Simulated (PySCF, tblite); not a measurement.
# C3H4F4: bond homolysis

What do calculations give for the bond homolysis of C3H4F4 (`FCCC(F)(F)F`)?

Computed with tblite 0.8.0 and PySCF 2.14.0 and routines of our own; the level stands in each step. Atoms count from 0.

## (1) The starting structure

11 atoms, charge 0, multiplicity 1; geometry from: start built from the parent or by distance geometry.

## (2) Optimising the geometry with GFN2-xTB

Job settings and geometry (Å):

```
{"job": {"kind": "relax", "xc": "GFN2-xTB", "basis": "xTB"}, "charge": 0, "multiplicity": 1}
F      2.389400    -0.293400    -0.117200
C      1.186200     0.385500     0.031700
C      0.085100    -0.614500    -0.127600
C     -1.255500     0.100200     0.024400
F     -1.366600     0.620000     1.289200
F     -2.285700    -0.783400    -0.126800
F     -1.408500     1.084500    -0.866800
H      1.174000     1.192700    -0.678200
H      1.208700     0.805600     1.057000
H      0.122400    -1.062400    -1.120800
H      0.161500    -1.429500     0.583100
```

Launch:

```sh
$ OMP_NUM_THREADS=1 python redox_run.py task.json out
```

The driver reads the jobs from task.json and runs them one after another.

The program printed:

```text
step      E/eV     max force
  0    -745.63461    1.725
  1    -745.70818    0.527
  2    -745.72142    0.249
  3    -745.72761    0.199
  4    -745.73086    0.134
  5    -745.73210    0.109
  6    -745.73316    0.094
  7    -745.73378    0.075
  8    -745.73408    0.041
  9    -745.73421    0.028
 10    -745.73430    0.028
 11    -745.73435    0.021
 12    -745.73439    0.022
 13    -745.73443    0.019
 14    -745.73446    0.020
 15    -745.73449    0.016
 16    -745.73452    0.013
 17    -745.73454    0.012
 18    -745.73456    0.012
 19    -745.73457    0.009
```

Relaxation path:

| step | energy from step 0 (eV) | largest force (eV/Å) |
| --- | --- | --- |
| 0 | 0.0000 | 1.7245 |
| 1 | -0.0736 | 0.5267 |
| 2 | -0.0868 | 0.2495 |
| 3 | -0.0930 | 0.1986 |
| 4 | -0.0963 | 0.1343 |
| 5 | -0.0975 | 0.1092 |
| 6 | -0.0986 | 0.0940 |
| 7 | -0.0992 | 0.0753 |
| 8 | -0.0995 | 0.0408 |
| 9 | -0.0996 | 0.0285 |
| 10 | -0.0997 | 0.0285 |
| 11 | -0.0997 | 0.0209 |
| 12 | -0.0998 | 0.0220 |
| 13 | -0.0998 | 0.0190 |
| 14 | -0.0999 | 0.0200 |
| 15 | -0.0999 | 0.0162 |
| 16 | -0.0999 | 0.0131 |
| 17 | -0.0999 | 0.0120 |
| 18 | -0.1000 | 0.0117 |
| 19 | -0.1000 | 0.0095 |

Close pairs (by a distance rule), those that changed most:

| bond | before (Å) | after (Å) | change (Å) |
| --- | --- | --- | --- |
| C1–C2 | 1.496 | 1.528 | +0.032 |
| C3–F4 | 1.372 | 1.341 | -0.031 |
| C3–F5 | 1.366 | 1.338 | -0.027 |
| F0–C1 | 1.390 | 1.367 | -0.022 |
| C1–H7 | 1.075 | 1.095 | +0.020 |
| C1–H8 | 1.108 | 1.095 | -0.013 |
| C2–C3 | 1.527 | 1.514 | -0.013 |
| C2–H10 | 1.084 | 1.092 | +0.008 |

The end geometry stands in the next job.

## (3) Vibrational analysis with GFN2-xTB

Job settings and geometry (Å):

```
{"job": {"kind": "ir", "xc": "GFN2-xTB", "basis": "xTB"}, "charge": 0, "multiplicity": 1}
F      2.415373    -0.269800    -0.116940
C      1.222504     0.376671     0.050956
C      0.076738    -0.616412    -0.137282
C     -1.257680     0.077238     0.037453
F     -1.392944     0.621587     1.255849
F     -2.284756    -0.765221    -0.124626
F     -1.432547     1.073983    -0.843028
H      1.182235     1.177479    -0.694606
H      1.223725     0.799252     1.061094
H      0.111937    -1.049192    -1.139206
H      0.146264    -1.420244     0.598408
```

The program printed:

```text
mode    cm-1     km/mol
  1      75.7     10.79
  2      79.3      1.75
  3     153.6      8.52
  4     331.4      1.37
  5     337.4      3.11
  6     366.4     13.59
  7     475.7      8.54
  8     498.9      7.65
  9     599.2     45.64
 10     798.7      0.01
 11     833.5     19.76
 12     959.8    103.23
 13    1034.6    138.43
 14    1073.2     31.81
 15    1092.8    227.99
 16    1119.3    180.67
 17    1177.0     46.33
 18    1184.5    135.94
 19    1244.9      6.47
 20    1276.7     69.65
 21    1345.8     45.01
 22    1439.0     14.03
 23    1444.8      0.22
 24    2955.7     11.01
 25    2959.9     16.34
 26    3001.8      3.24
 27    3004.3      2.44
ZPE 184.607  H(298)-E 205.832  G(298)-E 101.440 kJ/mol  S 350.13 J/(mol K)
```

Which atoms move in the most intense modes:

| cm⁻¹ | km/mol | atoms |
| --- | --- | --- |
| 599 | 45.6 | F5 30 %, C2 17 %, C3 15 %, F4 14 % |
| 960 | 103.2 | C3 21 %, H10 17 %, H9 17 %, F4 11 % |
| 1035 | 138.4 | C1 30 %, F0 23 %, C3 22 %, F5 11 % |
| 1093 | 228.0 | C3 47 %, C1 20 %, F0 11 %, F5 11 % |
| 1119 | 180.7 | C3 30 %, C1 15 %, C2 14 %, H8 10 % |
| 1177 | 46.3 | H10 22 %, H9 21 %, C3 20 %, H8 12 % |
| 1184 | 135.9 | C3 65 % |
| 1277 | 69.7 | C2 24 %, H9 15 %, H10 15 %, H7 15 % |

## (4) Optimising the geometry at PBE0-D3(BJ)/def2-SVP

The job, as its differences from that of step 3:

```diff
@@ -1,2 +1,2 @@
-{"job": {"kind": "ir", "xc": "GFN2-xTB", "basis": "xTB"}, "charge": 0, "multiplicity": 1}
+{"job": {"xc": "PBE0", "basis": "def2-SVP", "d3": "d3bj", "grid": 1, "kind": "geom"}, "charge": 0, "multiplicity": 1}
 F      2.415373    -0.269800    -0.116940
```

The program printed:

```text
step   0  E = -515.20942015  max force = 0.019507
step   1  E = -515.20681471  max force = 0.016751
step   2  E = -515.20922969  max force = 0.010529
step   3  E = -515.21036517  max force = 0.003959
step   4  E = -515.21050131  max force = 0.001230
step   5  E = -515.21051133  max force = 0.000290
optimisation converged
```

It took 29 s on 1 thread of Arm Neoverse V1, shared host.

Step by step: (the energy doesn't fall at every step)

| step | energy from step 0 (eV) | largest force component (eV/Å) |
| --- | --- | --- |
| 0 | 0.0000 | 1.0031 |
| 1 | 0.0709 | 0.8614 |
| 2 | 0.0052 | 0.5414 |
| 3 | -0.0257 | 0.2036 |
| 4 | -0.0294 | 0.0632 |
| 5 | -0.0297 | 0.0149 |

Close pairs (by a distance rule), those that changed most:

| bond | before (Å) | after (Å) | change (Å) |
| --- | --- | --- | --- |
| C1–C2 | 1.528 | 1.515 | -0.013 |
| C2–C3 | 1.514 | 1.505 | -0.009 |
| C2–H9 | 1.092 | 1.100 | +0.008 |
| C2–H10 | 1.092 | 1.100 | +0.008 |
| C1–H7 | 1.095 | 1.103 | +0.008 |
| C1–H8 | 1.095 | 1.102 | +0.007 |
| C3–F5 | 1.338 | 1.333 | -0.005 |
| C3–F6 | 1.341 | 1.339 | -0.002 |

The next job starts from the end point, and lists it.

| at the end point | value |
| --- | --- |
| point group (found at 0.08 Å tolerance) | Cs |
| rotational constants (GHz, main isotopes) | 5.087, 1.430, 1.411 |
| dipole moment (D) | 0.39 |

## (5) Single point (C₃H₄F₄): M06-2X/def2-TZVP

Geometry: PBE0-D3(BJ)/def2-SVP.

Job settings and geometry (Å):

```
{"job": {"kind": "sp", "xc": "M06-2X", "basis": "def2-TZVP", "grid": 3}, "charge": 0, "multiplicity": 1}
F      1.204099    -2.067867    -0.439929
C      1.047902    -0.734574    -0.175668
C     -0.430171    -0.417092    -0.076689
C     -0.702936     1.033515     0.214952
F     -0.132659     1.418559     1.364666
F     -2.010774     1.270255     0.316510
F     -0.221642     1.829774    -0.748581
H      1.517676    -0.149000    -0.983293
H      1.560506    -0.493758     0.770075
H     -0.934767    -0.673981    -1.019589
H     -0.890222    -1.012694     0.725151
```

The program printed:

```text
coarse grid: 46632 points
cycle   1  E = -515.9808680658  dE =  1.171e+00  |g| = 9.758e-01  |ddm| = 2.546e+00
cycle   2  E = -515.9386140884  dE =  4.225e-02  |g| = 1.196e+00  |ddm| = 1.053e+00
cycle   3  E = -516.1468497186  dE = -2.082e-01  |g| = 5.977e-02  |ddm| = 5.420e-01
cycle   4  E = -516.1473587793  dE = -5.091e-04  |g| = 2.984e-02  |ddm| = 4.708e-02
cycle   5  E = -516.1475182041  dE = -1.594e-04  |g| = 7.231e-03  |ddm| = 2.341e-02
cycle   6  E = -516.1475270645  dE = -8.860e-06  |g| = 2.208e-03  |ddm| = 5.023e-03
final grid: 138640 points
cycle   7  E = -516.1484769318  dE = -1.050e-05  |g| = 3.059e-03  |ddm| = 1.265e-02
cycle   8  E = -516.1484768406  dE =  9.122e-08  |g| = 3.352e-03  |ddm| = 3.610e-03
cycle   9  E = -516.1484783925  dE = -1.552e-06  |g| = 2.150e-04  |ddm| = 1.812e-03
cycle  10  E = -516.1484784022  dE = -9.709e-09  |g| = 1.152e-04  |ddm| = 2.604e-04
cycle  11  E = -516.1484784053  dE = -3.048e-09  |g| = 2.666e-05  |ddm| = 1.126e-04
converged SCF energy = -516.1484784053
```

Run time: 21 s. Hardware: 1 thread of Arm Neoverse V1, shared host; peak memory 0.92 GiB.

## (6) Relaxing the molecule with GFN2-xTB

This step treats CF₃ radical, labelled `F[C](F)F` (the label fixes atoms and charge, not where charge and spin sit).

Job settings and geometry (Å):

```
{"job": {"kind": "relax", "xc": "GFN2-xTB", "basis": "xTB"}, "charge": 0, "multiplicity": 2}
C     -0.686700     1.027400     0.209700
F     -0.143400     1.427200     1.341700
F     -1.993300     1.262600     0.319700
F     -0.224100     1.844400    -0.769200
```

The program printed:

```text
step      E/eV     max force
  0    -442.03543    2.439
  1    -442.12206    1.094
  2    -442.16809    0.626
  3    -442.18253    0.199
  4    -442.18361    0.032
  5    -442.18364    0.013
  6    -442.18365    0.014
  7    -442.18365    0.010
  8    -442.18366    0.003
```

The steps of the relaxation:

| step | energy from step 0 (eV) | largest force (eV/Å) |
| --- | --- | --- |
| 0 | 0.0000 | 2.4392 |
| 1 | -0.0866 | 1.0939 |
| 2 | -0.1327 | 0.6255 |
| 3 | -0.1471 | 0.1992 |
| 4 | -0.1482 | 0.0315 |
| 5 | -0.1482 | 0.0129 |
| 6 | -0.1482 | 0.0140 |
| 7 | -0.1482 | 0.0102 |
| 8 | -0.1482 | 0.0032 |

Close pairs (by a distance rule), those that changed most:

| bond | before (Å) | after (Å) | change (Å) |
| --- | --- | --- | --- |
| C0–F3 | 1.356 | 1.320 | -0.036 |
| C0–F2 | 1.332 | 1.320 | -0.012 |
| C0–F1 | 1.318 | 1.320 | +0.002 |

The next job starts from the end point, and lists it.

## (7) Harmonic vibrations with GFN2-xTB

Job settings and geometry (Å):

```
{"job": {"kind": "ir", "xc": "GFN2-xTB", "basis": "xTB"}, "charge": 0, "multiplicity": 2}
C     -0.706674     1.117934     0.220090
F     -0.109322     1.399909     1.363017
F     -2.019481     1.228068     0.304229
F     -0.212065     1.815737    -0.785497
```

The program printed:

```text
mode    cm-1     km/mol
  1     435.8     12.71
  2     435.9     12.71
  3     532.1     28.13
  4    1014.2      8.56
  5    1206.7    342.41
  6    1206.9    342.38
ZPE 28.900  H(298)-E 40.971  G(298)-E -38.865 kJ/mol  S 267.77 J/(mol K)
```

Which atoms move in the most intense modes:

| cm⁻¹ | km/mol | atoms |
| --- | --- | --- |
| 436 | 12.7 | F3 39 %, F1 28 %, F2 24 % |
| 436 | 12.7 | F2 36 %, F1 32 %, F3 22 % |
| 532 | 28.1 | C0 46 %, F2 18 %, F1 18 %, F3 18 % |
| 1014 | 8.6 | C0 36 %, F3 21 %, F1 21 %, F2 21 % |
| 1207 | 342.4 | C0 71 %, F3 19 % |
| 1207 | 342.4 | C0 71 %, F1 15 %, F2 14 % |

## (8) Relaxing the molecule at PBE0-D3(BJ)/def2-SVP

This step treats CF₃ radical, labelled `F[C](F)F` (the label fixes atoms and charge, not where charge and spin sit).

Job settings and geometry (Å):

```
{"job": {"xc": "PBE0", "basis": "def2-SVP", "d3": "d3bj", "grid": 1, "kind": "geom"}, "charge": 0, "multiplicity": 2}
C     -0.706674     1.117934     0.220090
F     -0.109322     1.399909     1.363017
F     -2.019481     1.228068     0.304229
F     -0.212065     1.815737    -0.785497
```

The program printed:

```text
step   0  E = -336.98252541  max force = 0.011636
step   1  E = -336.98290782  max force = 0.007055
step   2  E = -336.98259060  max force = 0.012557
step   3  E = -336.98300606  max force = 0.003105
step   4  E = -336.98303510  max force = 0.000226
step   5  E = -336.98304094  max force = 0.000336
optimisation converged
```

It took 6.2 s on 1 thread of Arm Neoverse V1, shared host.

Step by step: (the energy doesn't fall at every step)

| step | energy from step 0 (eV) | largest force component (eV/Å) |
| --- | --- | --- |
| 0 | 0.0000 | 0.5983 |
| 1 | -0.0104 | 0.3628 |
| 2 | -0.0018 | 0.6457 |
| 3 | -0.0131 | 0.1597 |
| 4 | -0.0139 | 0.0116 |
| 5 | -0.0140 | 0.0173 |

Close pairs (by a distance rule), those that changed most:

| bond | before (Å) | after (Å) | change (Å) |
| --- | --- | --- | --- |
| C0–F2 | 1.320 | 1.310 | -0.010 |
| C0–F1 | 1.320 | 1.311 | -0.010 |
| C0–F3 | 1.320 | 1.311 | -0.009 |

The final coordinates are the input of the step that follows.

| at the end point | value |
| --- | --- |
| point group (found at 0.08 Å tolerance) | C3v |
| rotational constants (GHz, main isotopes) | 10.975, 10.959, 5.671 |
| dipole moment (D) | 0.23 |
| ⟨S²⟩ | 0.752 |

## (9) Single point (CF₃ radical): M06-2X/def2-TZVP

Geometry: PBE0-D3(BJ)/def2-SVP.

Job settings and geometry (Å):

```
{"job": {"kind": "sp", "xc": "M06-2X", "basis": "def2-TZVP", "grid": 3}, "charge": 0, "multiplicity": 2}
C     -0.710817     1.106320     0.217592
F     -0.032792     1.414631     1.295878
F     -2.000010     1.243426     0.407707
F     -0.303935     1.797244    -0.819342
```

The program printed:

```text
coarse grid: 21080 points
cycle   1  E = -337.4776644248  dE =  7.277e-01  |g| = 5.739e-01  |ddm| = 1.448e+00
cycle   2  E = -337.4612482907  dE =  1.642e-02  |g| = 6.802e-01  |ddm| = 7.480e-01
cycle   3  E = -337.5981201842  dE = -1.369e-01  |g| = 4.779e-02  |ddm| = 2.757e-01
cycle   4  E = -337.5990982509  dE = -9.781e-04  |g| = 1.509e-02  |ddm| = 4.215e-02
cycle   5  E = -337.5993308202  dE = -2.326e-04  |g| = 4.087e-03  |ddm| = 3.685e-02
cycle   6  E = -337.5993583814  dE = -2.756e-05  |g| = 1.114e-03  |ddm| = 1.169e-02
cycle   7  E = -337.5993600604  dE = -1.679e-06  |g| = 3.281e-04  |ddm| = 2.369e-03
final grid: 56904 points
cycle   8  E = -337.5998481111  dE = -3.683e-06  |g| = 1.221e-03  |ddm| = 4.062e-03
cycle   9  E = -337.5998482667  dE = -1.556e-07  |g| = 1.043e-03  |ddm| = 1.023e-03
cycle  10  E = -337.5998485310  dE = -2.643e-07  |g| = 1.716e-04  |ddm| = 3.973e-04
cycle  11  E = -337.5998485431  dE = -1.213e-08  |g| = 5.508e-05  |ddm| = 1.141e-04
cycle  12  E = -337.5998485456  dE = -2.468e-09  |g| = 1.547e-05  |ddm| = 6.279e-05
converged SCF energy = -337.5998485456
```

Run time: 6.9 s. Hardware: 1 thread of Arm Neoverse V1, shared host.

## (10) Geometry optimisation with GFN2-xTB

This step treats C3H3F4 radical, labelled `F[CH]CC(F)(F)F` (the label fixes atoms and charge, not where charge and spin sit).

Job settings and geometry (Å):

```
{"job": {"kind": "relax", "xc": "GFN2-xTB", "basis": "xTB"}, "charge": 0, "multiplicity": 2}
F      1.220300    -2.074000    -0.445200
C      1.037200    -0.725900    -0.198700
C     -0.412700    -0.424700    -0.073500
C     -0.705400     1.048100     0.194400
F     -0.135900     1.414700     1.376000
F     -2.021800     1.268500     0.307700
F     -0.221200     1.835600    -0.759600
H      1.572000    -0.484700     0.775100
H     -0.925800    -0.680800    -1.020800
H     -0.899600    -1.015400     0.730500
```

The program printed:

```text
step      E/eV     max force
  0    -729.26004    2.766
  1    -729.40662    1.498
  2    -729.46635    0.789
  3    -729.49425    0.561
  4    -729.51350    0.512
  5    -729.52413    0.509
  6    -729.53683    0.390
  7    -729.54559    0.294
  8    -729.55404    0.260
  9    -729.56027    0.244
 10    -729.56403    0.148
 11    -729.56558    0.123
 12    -729.56659    0.106
 13    -729.56766    0.083
 14    -729.56847    0.064
 15    -729.56903    0.063
 16    -729.56948    0.053
 17    -729.56990    0.055
 18    -729.57023    0.048
 19    -729.57053    0.050
 20    -729.57087    0.056
 21    -729.57128    0.063
 22    -729.57164    0.054
 23    -729.57184    0.042
 24    -729.57197    0.041
 25    -729.57211    0.040
 26    -729.57227    0.036
 27    -729.57239    0.026
 28    -729.57247    0.024
 29    -729.57253    0.026
 30    -729.57260    0.026
 31    -729.57268    0.031
 32    -729.57277    0.028
 33    -729.57284    0.021
 34    -729.57290    0.020
 35    -729.57295    0.019
 36    -729.57300    0.019
 37    -729.57308    0.028
 38    -729.57320    0.038
 39    -729.57337    0.041
 40    -729.57357    0.046
 41    -729.57380    0.049
 42    -729.57408    0.048
 43    -729.57438    0.053
 44    -729.57469    0.052
 45    -729.57492    0.040
 46    -729.57507    0.038
 47    -729.57518    0.033
 48    -729.57530    0.042
 49    -729.57537    0.060
 50    -729.57551    0.029
 51    -729.57558    0.017
 52    -729.57560    0.011
 53    -729.57561    0.010
 54    -729.57564    0.018
 55    -729.57566    0.020
 56    -729.57569    0.014
 57    -729.57571    0.015
 58    -729.57574    0.015
 59    -729.57579    0.020
 60    -729.57592    0.037
 61    -729.57590    0.203
 62    -729.57660    0.129
 63    -729.57761    0.078
 64    -729.54442    1.590
 65    -729.57846    0.074
 66    -729.57891    0.063
 67    -729.58071    0.149
 68    -729.58119    0.290
 69    -729.58180    0.162
 70    -729.58219    0.126
 71    -729.58310    0.109
 72    -729.58402    0.198
 73    -729.58462    0.055
 74    -729.58482    0.155
 75    -729.58524    0.124
 76    -729.58606    0.082
 77    -729.58772    0.293
 78    -729.59007    0.154
 79    -729.59034    0.464
 80    -729.59351    0.186
 81    -729.59463    0.056
 82    -729.59518    0.122
 83    -729.59554    0.061
 84    -729.59581    0.034
 85    -729.59591    0.045
 86    -729.59600    0.039
 87    -729.59604    0.024
 88    -729.59607    0.014
 89    -729.59608    0.013
 90    -729.59610    0.012
 91    -729.59610    0.009
```

Along the way: (not every step is listed) (the energy doesn't fall at every step)

| step | energy from step 0 (eV) | largest force (eV/Å) |
| --- | --- | --- |
| 0 | 0.0000 | 2.7658 |
| 1 | -0.1466 | 1.4982 |
| 2 | -0.2063 | 0.7885 |
| 3 | -0.2342 | 0.5606 |
| 4 | -0.2535 | 0.5115 |
| 5 | -0.2641 | 0.5089 |
| 6 | -0.2768 | 0.3899 |
| 7 | -0.2855 | 0.2941 |
| 8 | -0.2940 | 0.2599 |
| 15 | -0.3090 | 0.0628 |
| 22 | -0.3116 | 0.0542 |
| 29 | -0.3125 | 0.0256 |
| 36 | -0.3130 | 0.0186 |
| 43 | -0.3143 | 0.0534 |
| 50 | -0.3155 | 0.0289 |
| 57 | -0.3157 | 0.0152 |
| 64 | -0.2844 | 1.5897 |
| 71 | -0.3231 | 0.1088 |
| 78 | -0.3300 | 0.1536 |
| 85 | -0.3359 | 0.0453 |
| 86 | -0.3360 | 0.0392 |
| 87 | -0.3360 | 0.0237 |
| 88 | -0.3360 | 0.0140 |
| 89 | -0.3360 | 0.0130 |
| 90 | -0.3361 | 0.0124 |
| 91 | -0.3361 | 0.0091 |

Close pairs (by a distance rule), those that changed most:

| bond | before (Å) | after (Å) | change (Å) |
| --- | --- | --- | --- |
| C1–H7 | 1.137 | 1.075 | -0.062 |
| F0–C1 | 1.383 | 1.338 | -0.045 |
| C3–F4 | 1.362 | 1.339 | -0.023 |
| C2–H9 | 1.110 | 1.094 | -0.016 |
| C2–H8 | 1.107 | 1.092 | -0.015 |
| C2–C3 | 1.525 | 1.538 | +0.013 |
| C1–C2 | 1.486 | 1.474 | -0.012 |
| C3–F6 | 1.328 | 1.335 | +0.006 |

The next job starts from the end point, and lists it.

## (11) Infrared spectrum with GFN2-xTB

Job settings and geometry (Å):

```
{"job": {"kind": "ir", "xc": "GFN2-xTB", "basis": "xTB"}, "charge": 0, "multiplicity": 2}
F      1.481133    -1.231211    -1.033595
C      0.875343    -0.981129     0.132980
C     -0.527343    -0.530550     0.090213
C     -0.658699     1.001499     0.139118
F     -0.105319     1.512761     1.246592
F     -1.944679     1.380750     0.139610
F     -0.076633     1.600592    -0.901755
H      1.548583    -0.816155     0.954145
H     -1.002351    -0.865626    -0.834492
H     -1.082934    -0.909485     0.953026
```

The program printed:

```text
mode    cm-1     km/mol
  1      51.0      3.12
  2      61.0      3.34
  3     185.5      3.53
  4     289.2      3.95
  5     333.0      7.60
  6     422.2      9.13
  7     425.3     16.74
  8     471.7      9.04
  9     502.1     20.44
 10     589.4     43.50
 11     790.7      5.37
 12     885.6     16.22
 13    1011.0     72.16
 14    1059.6    290.77
 15    1104.8    127.15
 16    1133.3    278.97
 17    1163.4      8.53
 18    1189.0    156.12
 19    1249.3     13.44
 20    1317.8    100.23
 21    1402.9     23.76
 22    2960.3      0.87
 23    2999.3      0.36
 24    3134.0      7.40
ZPE 147.926  H(298)-E 169.836  G(298)-E 62.962 kJ/mol  S 358.46 J/(mol K)
```

The strongest bands and the atoms that carry them (share of the mass-weighted mode):

| cm⁻¹ | km/mol | atoms |
| --- | --- | --- |
| 589 | 43.5 | F5 33 %, C2 21 %, C3 12 %, F6 11 % |
| 1011 | 72.2 | H9 24 %, C3 22 %, C2 11 % |
| 1060 | 290.8 | C3 69 %, F5 21 % |
| 1105 | 127.2 | C1 29 %, C2 24 %, H8 19 %, C3 18 % |
| 1133 | 279.0 | C3 65 % |
| 1189 | 156.1 | H8 34 %, C3 33 %, H9 15 % |
| 1318 | 100.2 | C1 44 %, H8 16 %, H7 15 %, C2 11 % |
| 1403 | 23.8 | H8 45 %, H9 40 %, C2 12 % |

## (12) Geometry optimisation at PBE0-D3(BJ)/def2-SVP

This step treats C₃H₃F₄ radical, labelled `F[CH]CC(F)(F)F` (the label fixes atoms and charge, not where charge and spin sit).

The job, as its differences from that of step 11:

```diff
@@ -1,2 +1,2 @@
-{"job": {"kind": "ir", "xc": "GFN2-xTB", "basis": "xTB"}, "charge": 0, "multiplicity": 2}
+{"job": {"xc": "PBE0", "basis": "def2-SVP", "d3": "d3bj", "grid": 1, "kind": "geom"}, "charge": 0, "multiplicity": 2}
 F      1.481133    -1.231211    -1.033595
```

The program printed:

```text
step   0  E = -514.54641132  max force = 0.019667
step   1  E = -514.54709371  max force = 0.007288
step   2  E = -514.54044611  max force = 0.031035
step   3  E = -514.54639585  max force = 0.010905
step   4  E = -514.54746312  max force = 0.003956
step   5  E = -514.54766245  max force = 0.001949
step   6  E = -514.54771513  max force = 0.000878
step   7  E = -514.54774944  max force = 0.000879
step   8  E = -514.54777991  max force = 0.000671
step   9  E = -514.54781064  max force = 0.001084
step  10  E = -514.54783167  max force = 0.001081
step  11  E = -514.54784479  max force = 0.000623
step  12  E = -514.54785362  max force = 0.000736
step  13  E = -514.54786360  max force = 0.000979
step  14  E = -514.54787695  max force = 0.000871
step  15  E = -514.54788413  max force = 0.000405
optimisation converged
```

Run time: 1.8 min. Hardware: 1 thread of Arm Neoverse V1, shared host.

Step by step: (the energy doesn't fall at every step)

| step | energy from step 0 (eV) | largest force component (eV/Å) |
| --- | --- | --- |
| 0 | 0.0000 | 1.0113 |
| 1 | -0.0186 | 0.3748 |
| 2 | 0.1623 | 1.5959 |
| 3 | 0.0004 | 0.5608 |
| 4 | -0.0286 | 0.2034 |
| 5 | -0.0340 | 0.1002 |
| 6 | -0.0355 | 0.0451 |
| 7 | -0.0364 | 0.0452 |
| 8 | -0.0372 | 0.0345 |
| 9 | -0.0381 | 0.0557 |
| 10 | -0.0386 | 0.0556 |
| 11 | -0.0390 | 0.0320 |
| 12 | -0.0392 | 0.0378 |
| 13 | -0.0395 | 0.0503 |
| 14 | -0.0399 | 0.0448 |
| 15 | -0.0401 | 0.0208 |

Distances of close pairs at the start and the end, largest changes first:

| bond | before (Å) | after (Å) | change (Å) |
| --- | --- | --- | --- |
| C2–C3 | 1.538 | 1.518 | -0.020 |
| C1–H7 | 1.075 | 1.094 | +0.019 |
| C2–H8 | 1.092 | 1.102 | +0.009 |
| F0–C1 | 1.338 | 1.329 | -0.009 |
| C2–H9 | 1.094 | 1.100 | +0.006 |
| C3–F5 | 1.341 | 1.335 | -0.006 |
| C1–C2 | 1.474 | 1.479 | +0.005 |
| C3–F6 | 1.335 | 1.332 | -0.002 |

The end geometry stands in the next job.

| at the end point | value |
| --- | --- |
| point group (found at 0.08 Å tolerance) | C1 |
| rotational constants (GHz, main isotopes) | 4.765, 1.757, 1.697 |
| dipole moment (D) | 2.00 |
| ⟨S²⟩ | 0.754 |

[end of part 1 of 3]
